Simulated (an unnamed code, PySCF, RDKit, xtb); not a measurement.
**C4H6F2Si: which of the isomers drawn lies lowest?**

Which of a sample of isomers of C4H6F2Si is the most stable in the gas at 298.15 K, and what are its properties? The sample is small against all isomers, and the most stable one of this formula need not be in it.

Plan: many cheap relaxations first (GFN2-xTB), then density-functional screening, relaxation at PBE0-D3(BJ)/def2-SVP, vibrations (at GFN2-xTB) and a final energy. The numbers are computed, not measured.

### Step 1. Possible bonding patterns

Isomers were taken from a list of plausible structures; this is a sample, not all of them. That gives 12 candidates.

```
label                  SMILES     spin
 c053       C#CC(F)(F)C[SiH3]  singlet
 c068   FC1=C[C@H](F)[SiH2]C1  singlet
 c209    FC1=CC[SiH2][C@@H]1F  singlet
 c256       FC1=C[Si@H](F)CC1  singlet
 c391   C[C@@]1(F)C=C[Si@H]1F  singlet
 c449   FC1=C[C@H](F)C[SiH2]1  singlet
 c534  FC(F)=C[C@@H]1C[SiH2]1  singlet
 c554   F[SiH2][C@H](F)C1=CC1  singlet
 c633           FCC#CC[SiH2]F  singlet
 c773      C=C(F)[SiH2]/C=C\F  singlet
 c779      C=C/C(F)=C\[SiH2]F  singlet
 c955       C=C1[SiH2]CC1(F)F  singlet
```

Candidates are built by distance geometry, with a force field where one applies, in up to four conformers (letters a to d).

### Step 2. Search with GFN2-xTB

All 22 starts are relaxed the same way. One of them, c068a (taken from a list of plausible isomers, embedded by distance geometry and MMFF94), in full:

File start.xyz:

```xyz
13
c068a
C      1.709265     0.385230    -0.663653
C      1.790671     0.396637     0.654543
C      0.580827     0.828346     1.407227
C      0.387521     0.699520    -1.374639
F      2.775960     0.038554    -1.479791
F      0.191065    -0.183409     2.214184
Si    -0.770636     1.060587     0.094023
H      2.693263     0.196727     1.161540
H      0.736561     1.674057     1.966400
H     -1.921958     0.114764     0.177509
H     -1.234887     2.512043     0.032040
H      0.015646    -0.184558    -1.950626
H      0.487677     1.532347    -2.010944
```

Started as:

```
$ xtb start.xyz --gfn 2 --opt
```

The log of the run, cut to the lines that bear on the results:

```text
* xtb version 6.7.1
[...]
          :  # basis functions                  40          :
[...]
          :  # electrons                        40          :
[...]
          :  Hamiltonian                  GFN2-xTB          :
[...]
          :  net charge                          0          :
          :  unpaired electrons                  0          :
[...]
   *** convergence criteria satisfied after 13 iterations ***
[...]
   *** GEOMETRY OPTIMIZATION CONVERGED AFTER 7 ITERATIONS ***
[...]
   *** convergence criteria satisfied after 3 iterations ***
[...]
         ::                     SUMMARY                     ::
         :::::::::::::::::::::::::::::::::::::::::::::::::::::
         :: total energy             -22.786616434825 Eh    ::
         :: gradient norm              0.000489587716 Eh/a0 ::
         :: HOMO-LUMO gap              4.928226434809 eV    ::
         ::.................................................::
         :: SCC energy               -22.996154700680 Eh    ::
         :: -> isotropic ES            0.043153532868 Eh    ::
         :: -> anisotropic ES         -0.000208778032 Eh    ::
         :: -> anisotropic XC         -0.003081723327 Eh    ::
         :: -> dispersion             -0.008738687519 Eh    ::
         :: repulsion energy           0.209538265855 Eh    ::
         :: add. restraining           0.000000000000 Eh    ::
         :: total charge               0.000000000000 e     ::
         :::::::::::::::::::::::::::::::::::::::::::::::::::::
[...]
        20        2.0000           -0.4043753             -11.0036 (HOMO)
        21                         -0.2232663              -6.0754 (LUMO)
[...]
          | TOTAL ENERGY              -22.786616434825 Eh   |
          | GRADIENT NORM               0.000489587716 Eh/α |
          | HOMO-LUMO GAP               4.928226434809 eV   |
           -------------------------------------------------
[...]
```

### Step 3. The minima found

22 of the 22 relaxations converged; 2 ended on a minimum already found. 20 distinct structures remain:

```
label  start            SMILES after     spin  energy (kcal/mol)
c256a  drawn       FC1=C[Si@H](F)CC1  singlet                0.0
c779b  drawn      C=C/C(F)=C\[SiH2]F  singlet               15.8
c779a  drawn      C=C/C(F)=C\[SiH2]F  singlet               16.3
c633a  drawn           FCC#CC[SiH2]F  singlet               22.9
c633b  drawn           FCC#CC[SiH2]F  singlet               23.7
c391a  drawn   C[C@@]1(F)C=C[Si@H]1F  singlet               25.3
c068a  drawn   FC1=C[C@H](F)[SiH2]C1  singlet               41.8
c449a  drawn   FC1=C[C@H](F)C[SiH2]1  singlet               43.0
c209a  drawn    FC1=CC[SiH2][C@@H]1F  singlet               44.2
c554b  drawn   F[SiH2][C@H](F)C1=CC1  singlet               45.0
c554d  drawn   F[SiH2][C@H](F)C1=CC1  singlet               45.5
c554a  drawn   F[SiH2][C@H](F)C1=CC1  singlet               45.7
c955a  drawn       C=C1[SiH2]CC1(F)F  singlet               53.0
c053a  drawn       C#CC(F)(F)C[SiH3]  singlet               67.8
c053b  drawn       C#CC(F)(F)C[SiH3]  singlet               68.1
c534a  drawn  FC(F)=C[C@@H]1C[SiH2]1  singlet               69.1
c534b  drawn  FC(F)=C[C@@H]1C[SiH2]1  singlet               69.9
c773b  drawn      C=C(F)[SiH2]/C=C\F  singlet               70.4
c773c  drawn      C=C(F)[SiH2]/C=C\F  singlet               70.4
c773a  drawn      C=C(F)[SiH2]/C=C\F  singlet               70.8
```

### Step 4. Screening with a density functional

A choice of the minima (the low ones first, few conformers of a pattern, up to a cap) and the lowest that fell apart get a single point at r2SCAN-D4/def2-SVP on the tight-binding geometry, and one at HF/STO-3G for comparison. The lowest singlets are also tried as triplets at the same geometry (label ending in t). The first, c256a:

File input.yaml:

```yaml
crystal:
  periodic: [false, false, false]
  atoms:
    - {symbol: C, position_ang: [-0.855566, 0.998710, -0.776991]}
    - {symbol: C, position_ang: [-0.830708, -0.198196, -0.204758]}
    - {symbol: C, position_ang: [0.901894, 1.611317, 0.841064]}
    - {symbol: C, position_ang: [0.127296, 2.062190, -0.406772]}
    - {symbol: F, position_ang: [-1.737660, 1.337541, -1.738465]}
    - {symbol: F, position_ang: [0.036843, -0.584677, 2.540989]}
    - {symbol: Si, position_ang: [0.553292, -0.250865, 1.045006]}
    - {symbol: H, position_ang: [-1.522834, -0.973158, -0.482503]}
    - {symbol: H, position_ang: [1.641634, -1.189173, 0.833615]}
    - {symbol: H, position_ang: [0.537593, 2.151069, 1.714741]}
    - {symbol: H, position_ang: [1.956326, 1.858535, 0.744114]}
    - {symbol: H, position_ang: [0.805170, 2.212658, -1.251865]}
    - {symbol: H, position_ang: [-0.396787, 3.007851, -0.247973]}
basis:
  gaussian: {orbitals: def2-SVP}
scf: {lower_state_search: off}
hamiltonian: {xc: r2scan, dispersion: d4}
```

Started as:

```
$ dft run input.yaml --threads 4 --pin off --max-ram 7830MiB --events-out events.jsonl --progress --plain --runs-dir runs
```

The log of the run, cut to the lines that bear on the results:

```text
Warning: RAYON_NUM_THREADS=4 ignored (pool sized by the plan → 4); use --threads N
Functional definition: r2SCAN
  name "r2SCAN"
[...]
1472 factors; their error is unknown
[...]
mean field -17543.20771957 eV, -644.7009924809 hartree, gradient 4.7e-6 eV, S^2 0.000000; 0 other end points of the search recorded, 0 dependent functions left out
reference -17543.20772949 eV, -644.7009928456 hartree; 31, 31 occupied and 101, 101 virtual orbitals, 1472 factors
Total energy: -17543.28772494 eV, -644.7039326240 hartree
Checks for a lower state left out: stability, starts, cluster_reference, orbital_swaps, neighbouring_geometries, increment
```

Wall time 1.9 s (4 threads of Arm Neoverse V1, shared host); peak memory 0.17 GiB.

Relative energies in kcal/mol, each column from its lowest structure that stays in one piece:

```
 label                 SMILES     spin  GFN2-xTB  HF/STO-3G  r2SCAN-D4/def2-SVP
 c256a      FC1=C[Si@H](F)CC1  singlet       0.0        0.0                 0.0
 c779a     C=C/C(F)=C\[SiH2]F  singlet      16.3       53.5                26.2
 c779b     C=C/C(F)=C\[SiH2]F  singlet      15.8       54.3                27.8
 c391a  C[C@@]1(F)C=C[Si@H]1F  singlet      25.3       38.7                28.5
 c633a          FCC#CC[SiH2]F  singlet      22.9       56.0                50.0
 c633b          FCC#CC[SiH2]F  singlet      23.7       56.1                50.8
c779at     C=C/C(F)=C\[SiH2]F  triplet         –          –                94.8
c256at      FC1=C[Si@H](F)CC1  triplet         –          –               100.8
```

### Step 5. Relaxing the best candidates

3 candidates are relaxed at PBE0-D3(BJ)/def2-SVP (chosen among the lowest in one piece, one conformer a pattern). The first, c256a:

input.yaml, as its differences from that of step 4:

```diff
@@ -17,4 +17,10 @@
 basis:
-  gaussian: {orbitals: def2-SVP}
-scf: {lower_state_search: off}
-hamiltonian: {xc: r2scan, dispersion: d4}
+  gaussian:
+    orbitals: def2-SVP
+hamiltonian:
+  xc: {name: PBE0}
+  dispersion: d3bj
+scf:
+  lower_state_search: off
+relax:
+  f_tol: 0.006
```

Started as:

```
$ dft run input.yaml --threads 4 --pin off --max-ram 7830MiB --events-out events.jsonl --progress --plain --runs-dir runs
```

The log of the run:

```text
Warning: RAYON_NUM_THREADS=4 ignored (pool sized by the plan → 4); use --threads N
The last accepted step is kept in runs//last_step.txt (removed where the run ends without a failure and the disk answers)
Functional definition: PBE0
  name "PBE0"
  parameter a = 0.25
  parameter kappa = 0.804
  parameter beta = 0.06672455060314922
  exchange = (1 - a)*pbe_x(kappa = kappa, mu = beta*pi^2/3) + a*exact_x
  correlation = pbe_c(beta = beta)
these checks for a lower state are left out or cut short: stability, starts, cluster_reference, orbital_swaps, neighbouring_geometries, increment
1441 factors; integrals over basis functions are off by at most 4.0e-4 eV
mean field evaluation 1: about -17527.5404 eV, gradient 5.9e1 eV
mean field evaluation 2: about -17524.6676 eV, gradient 6.8e1 eV
mean field evaluation 4: about -17535.2419 eV, gradient 3.4e0 eV
mean field evaluation 8: about -17535.2980 eV, gradient 7.6e-2 eV
mean field evaluation 16: about -17535.2980 eV, gradient 4.2e-6 eV
mean field -17535.29803782 eV, -644.4103170378 hartree, gradient 4.1e-6 eV, S^2 0.000000; 0 other end points of the search recorded, 0 dependent functions left out
the calculation of the forces begins
reference -17535.29806515 eV, -644.4103180425 hartree; 31, 31 occupied and 101, 101 virtual orbitals, 1441 factors
relax step   1: F+E_penalty+E_count = -17535.58007907 eV  Δ(F+E_penalty+E_count) = +0.000e0 eV  max|allowed force component| = 1.214e0 eV/Å  Δτ_max = 0.0000 Å  (15 SCF iters, accepted)
these checks for a lower state are left out or cut short: stability, starts, cluster_reference, orbital_swaps, neighbouring_geometries, increment
1441 factors; integrals over basis functions are off by at most 4.4e-4 eV
mean field -17535.37050354 eV, -644.4129801039 hartree, gradient 9.7e-7 eV, S^2 0.000000; 0 other end points of the search recorded, 0 dependent functions left out
the calculation of the forces begins
reference -17535.37053102 eV, -644.4129811138 hartree; 31, 31 occupied and 101, 101 virtual orbitals, 1441 factors
relax step   2: F+E_penalty+E_count = -17535.65211305 eV  Δ(F+E_penalty+E_count) = -7.203e-2 eV  max|allowed force component| = 3.924e-1 eV/Å  Δτ_max = 0.0521 Å  (20 SCF iters, accepted)
these checks for a lower state are left out or cut short: stability, starts, cluster_reference, orbital_swaps, neighbouring_geometries, increment
1441 factors; integrals over basis functions are off by at most 4.5e-4 eV
mean field evaluation 32: about -17535.3805 eV, gradient 1.0e-6 eV
mean field -17535.38051513 eV, -644.4133480234 hartree, gradient 1.0e-6 eV, S^2 0.000000; 0 other end points of the search recorded, 0 dependent functions left out
the calculation of the forces begins
reference -17535.38054263 eV, -644.4133490338 hartree; 31, 31 occupied and 101, 101 virtual orbitals, 1441 factors
relax step   3: F+E_penalty+E_count = -17535.66212118 eV  Δ(F+E_penalty+E_count) = -1.001e-2 eV  max|allowed force component| = 1.626e-1 eV/Å  Δτ_max = 0.0273 Å  (21 SCF iters, accepted)
[... from here on, the SCF cycles and remarks between the steps are left out ...]
relax step   4: F+E_penalty+E_count = -17535.66355997 eV  Δ(F+E_penalty+E_count) = -1.439e-3 eV  max|allowed force component| = 6.029e-2 eV/Å  Δτ_max = 0.0129 Å  (21 SCF iters, accepted)
relax step   5: F+E_penalty+E_count = -17535.66435975 eV  Δ(F+E_penalty+E_count) = -7.998e-4 eV  max|allowed force component| = 5.216e-2 eV/Å  Δτ_max = 0.0146 Å  (22 SCF iters, accepted)
relax step   6: F+E_penalty+E_count = -17535.66485337 eV  Δ(F+E_penalty+E_count) = -4.936e-4 eV  max|allowed force component| = 5.677e-2 eV/Å  Δτ_max = 0.0333 Å  (20 SCF iters, accepted)
relax step   7: F+E_penalty+E_count = -17535.66607727 eV  Δ(F+E_penalty+E_count) = -1.224e-3 eV  max|allowed force component| = 4.662e-2 eV/Å  Δτ_max = 0.0290 Å  (21 SCF iters, accepted)
relax step   8: F+E_penalty+E_count = -17535.66711671 eV  Δ(F+E_penalty+E_count) = -1.039e-3 eV  max|allowed force component| = 1.245e-1 eV/Å  Δτ_max = 0.0970 Å  (19 SCF iters, accepted)
relax step   9: F+E_penalty+E_count = -17535.66821784 eV  Δ(F+E_penalty+E_count) = -1.101e-3 eV  max|allowed force component| = 5.838e-2 eV/Å  Δτ_max = 0.0116 Å  (14 SCF iters, accepted)
relax step  10: F+E_penalty+E_count = -17535.66937030 eV  Δ(F+E_penalty+E_count) = -1.152e-3 eV  max|allowed force component| = 2.065e-2 eV/Å  Δτ_max = 0.0385 Å  (20 SCF iters, accepted)
relax step  11: F+E_penalty+E_count = -17535.66998526 eV  Δ(F+E_penalty+E_count) = -6.150e-4 eV  max|allowed force component| = 1.171e-1 eV/Å  Δτ_max = 0.1098 Å  (18 SCF iters, accepted)
relax step  12: F+E_penalty+E_count = -17535.66529805 eV  Δ(F+E_penalty+E_count) = +4.687e-3 eV  max|allowed force component| = 3.154e-1 eV/Å  Δτ_max = 0.0729 Å  (19 SCF iters, rejected (line search))
relax step  13: F+E_penalty+E_count = -17535.67114589 eV  Δ(F+E_penalty+E_count) = -1.161e-3 eV  max|allowed force component| = 4.460e-2 eV/Å  Δτ_max = 0.0079 Å  (21 SCF iters, accepted)
relax step  14: F+E_penalty+E_count = -17535.67153650 eV  Δ(F+E_penalty+E_count) = -3.906e-4 eV  max|allowed force component| = 4.056e-2 eV/Å  Δτ_max = 0.0296 Å  (20 SCF iters, accepted)
relax step  15: F+E_penalty+E_count = -17535.67183641 eV  Δ(F+E_penalty+E_count) = -2.999e-4 eV  max|allowed force component| = 9.078e-2 eV/Å  Δτ_max = 0.0841 Å  (19 SCF iters, accepted)
relax step  16: F+E_penalty+E_count = -17535.67223109 eV  Δ(F+E_penalty+E_count) = -3.947e-4 eV  max|allowed force component| = 3.884e-2 eV/Å  Δτ_max = 0.0190 Å  (21 SCF iters, accepted)
relax step  17: F+E_penalty+E_count = -17535.67242793 eV  Δ(F+E_penalty+E_count) = -1.968e-4 eV  max|allowed force component| = 1.726e-2 eV/Å  Δτ_max = 0.0084 Å  (14 SCF iters, accepted)
relax step  18: F+E_penalty+E_count = -17535.67250346 eV  Δ(F+E_penalty+E_count) = -7.553e-5 eV  max|allowed force component| = 1.193e-2 eV/Å  Δτ_max = 0.0169 Å  (21 SCF iters, accepted)
relax step  19: F+E_penalty+E_count = -17535.67228813 eV  Δ(F+E_penalty+E_count) = +2.153e-4 eV  max|allowed force component| = 5.326e-2 eV/Å  Δτ_max = 0.0294 Å  (20 SCF iters, rejected (line search))
relax step  20: F+E_penalty+E_count = -17535.67251893 eV  Δ(F+E_penalty+E_count) = -1.547e-5 eV  max|allowed force component| = 8.553e-3 eV/Å  Δτ_max = 0.0136 Å  (22 SCF iters, accepted)
relax step  21: F+E_penalty+E_count = -17535.67252101 eV  Δ(F+E_penalty+E_count) = -2.074e-6 eV  max|allowed force component| = 7.230e-3 eV/Å  Δτ_max = 0.0018 Å  (13 SCF iters, accepted)
these checks for a lower state are left out or cut short: stability, starts, cluster_reference, orbital_swaps, neighbouring_geometries, increment
1441 factors; integrals over basis functions are off by at most 4.7e-4 eV
mean field evaluation 160: about -17535.3907 eV, gradient 1.4e-6 eV
mean field -17535.39067519 eV, -644.4137213984 hartree, gradient 1.4e-6 eV, S^2 0.000000; 0 other end points of the search recorded, 0 dependent functions left out
the calculation of the forces begins
reference -17535.39070223 eV, -644.4137223924 hartree; 31, 31 occupied and 101, 101 virtual orbitals, 1441 factors
relax step  22: F+E_penalty+E_count = -17535.67252568 eV  Δ(F+E_penalty+E_count) = -4.674e-6 eV  max|allowed force component| = 2.701e-3 eV/Å  Δτ_max = 0.0009 Å  (12 SCF iters, accepted)
Total energy: -17535.67255273 eV, -644.4240802070 hartree
Atom 0 at    -0.800625     0.961318    -0.820785 Å, force     0.000498     0.001944    -0.000096 eV/Å
Atom 1 at    -0.744471    -0.267217    -0.284674 Å, force    -0.000306    -0.002701     0.000553 eV/Å
Atom 2 at     1.007184     1.577307     0.759671 Å, force    -0.000059     0.000382    -0.000243 eV/Å
Atom 3 at     0.027513     2.098876    -0.304695 Å, force     0.000187     0.000032     0.000229 eV/Å
Atom 4 at    -1.594884     1.280994    -1.835942 Å, force    -0.000398     0.000072    -0.000461 eV/Å
Atom 5 at    -0.243932    -0.336038     2.566428 Å, force     0.000390     0.000026    -0.000322 eV/Å
Atom 6 at     0.464783    -0.196561     1.101649 Å, force    -0.000331    -0.000166     0.000432 eV/Å
Atom 7 at    -1.370685    -1.074383    -0.668288 Å, force    -0.000047     0.000249    -0.000229 eV/Å
Atom 8 at     1.542432    -1.222598     1.105177 Å, force    -0.000018     0.000090     0.000142 eV/Å
Atom 9 at     1.003156     2.194151     1.670458 Å, force    -0.000048    -0.000016     0.000169 eV/Å
Atom 10 at     2.040797     1.583562     0.379451 Å, force     0.000029     0.000156    -0.000080 eV/Å
Atom 11 at     0.540935     2.577406    -1.155352 Å, force     0.000006    -0.000167    -0.000126 eV/Å
Atom 12 at    -0.655711     2.866986     0.097105 Å, force     0.000096     0.000100     0.000032 eV/Å
Dipole moment:     0.255946     0.237483    -0.183080 e Å
Checks for a lower state left out: stability, starts, cluster_reference, orbital_swaps, neighbouring_geometries, increment
```

Wall time 41 s (4 threads of Arm Neoverse V1, shared host); peak memory 0.33 GiB.

Energy change by step (eV): 0.0000, -0.0720, -0.0820, -0.0835, -0.0843, -0.0848, -0.0860, -0.0870, -0.0881, -0.0893, -0.0899, -0.0852, -0.0911, -0.0915, -0.0918, -0.0922, -0.0923, -0.0924, -0.0922, -0.0924, -0.0924, -0.0924.

After the run. Bond lengths: C1–C2 1.342 Å, C1–C4 1.499 Å, C3–C4 1.538 Å, C1–F5 1.328 Å, C2–Si7 1.841 Å, C3–Si7 1.886 Å, F6–Si7 1.633 Å, C2–H8 1.091 Å, Si7–H9 1.488 Å, C3–H10 1.100 Å, C3–H11 1.101 Å, C4–H12 1.103 Å, C4–H13 1.104 Å. Some angles: C1–C2–Si7 107.1°, C2–C1–C4 122.3°, C2–C1–F5 123.4°, C4–C1–F5 114.3°, C1–C4–C3 109.4°, C4–C3–Si7 105.1°, C2–Si7–C3 95.1°, C2–Si7–F6 112.8°, C3–Si7–F6 111.6°, C1–C2–H8 120.9°.

### Step 6. The relaxed candidates

```
label     spin  r2SCAN-D4/def2-SVP (kcal/mol)  PBE0-D3(BJ)/def2-SVP, relaxed (kcal/mol)  time
c256a  singlet                            0.0                                       0.0  41 s
c391a  singlet                           28.5                                      26.6  17 s
c779a  singlet                           26.2                                      28.8  45 s
```

c256a: Bond lengths: C1–C2 1.342 Å, C1–C4 1.499 Å, C3–C4 1.538 Å, C1–F5 1.328 Å, C2–Si7 1.841 Å, C3–Si7 1.886 Å, F6–Si7 1.633 Å, C2–H8 1.091 Å, Si7–H9 1.488 Å, C3–H10 1.100 Å, C3–H11 1.101 Å, C4–H12 1.103 Å, C4–H13 1.104 Å. Some angles: C1–C2–Si7 107.1°, C2–C1–C4 122.3°, C2–C1–F5 123.4°, C4–C1–F5 114.3°, C1–C4–C3 109.4°, C4–C3–Si7 105.1°, C2–Si7–C3 95.1°, C2–Si7–F6 112.8°, C3–Si7–F6 111.6°, C1–C2–H8 120.9°.

c391a: Bond lengths: C1–C2 1.510 Å, C2–C3 1.516 Å, C3–C4 1.352 Å, C2–F5 1.388 Å, C2–Si7 1.920 Å, C4–Si7 1.847 Å, F6–Si7 1.629 Å, C1–H8 1.102 Å, C1–H9 1.099 Å, C1–H10 1.100 Å, C3–H11 1.100 Å, C4–H12 1.091 Å, Si7–H13 1.487 Å. Some angles: C1–C2–C3 115.5°, C1–C2–F5 108.6°, C1–C2–Si7 120.4°, C3–C2–F5 111.0°, C3–C2–Si7 83.2°, F5–C2–Si7 115.9°, C2–C3–C4 108.8°, C3–C4–Si7 90.6°, C2–Si7–C4 76.6°, C2–Si7–F6 118.0°.

c779a: Bond lengths: C1–C2 1.339 Å, C2–C3 1.456 Å, C3–C4 1.345 Å, C3–F5 1.337 Å, C4–Si7 1.845 Å, F6–Si7 1.634 Å, C1–H8 1.092 Å, C1–H9 1.092 Å, C2–H10 1.092 Å, C4–H11 1.098 Å, Si7–H12 1.490 Å, Si7–H13 1.490 Å. Some angles: C1–C2–C3 123.0°, C2–C3–C4 127.8°, C2–C3–F5 113.6°, C4–C3–F5 118.6°, C3–C4–Si7 129.4°, C4–Si7–F6 110.7°, C1–C2–H10 121.3°, C3–C2–H10 115.6°, C2–C1–H8 121.3°, C2–C1–H9 120.9°.

(Part 1 of 3 ends here.)
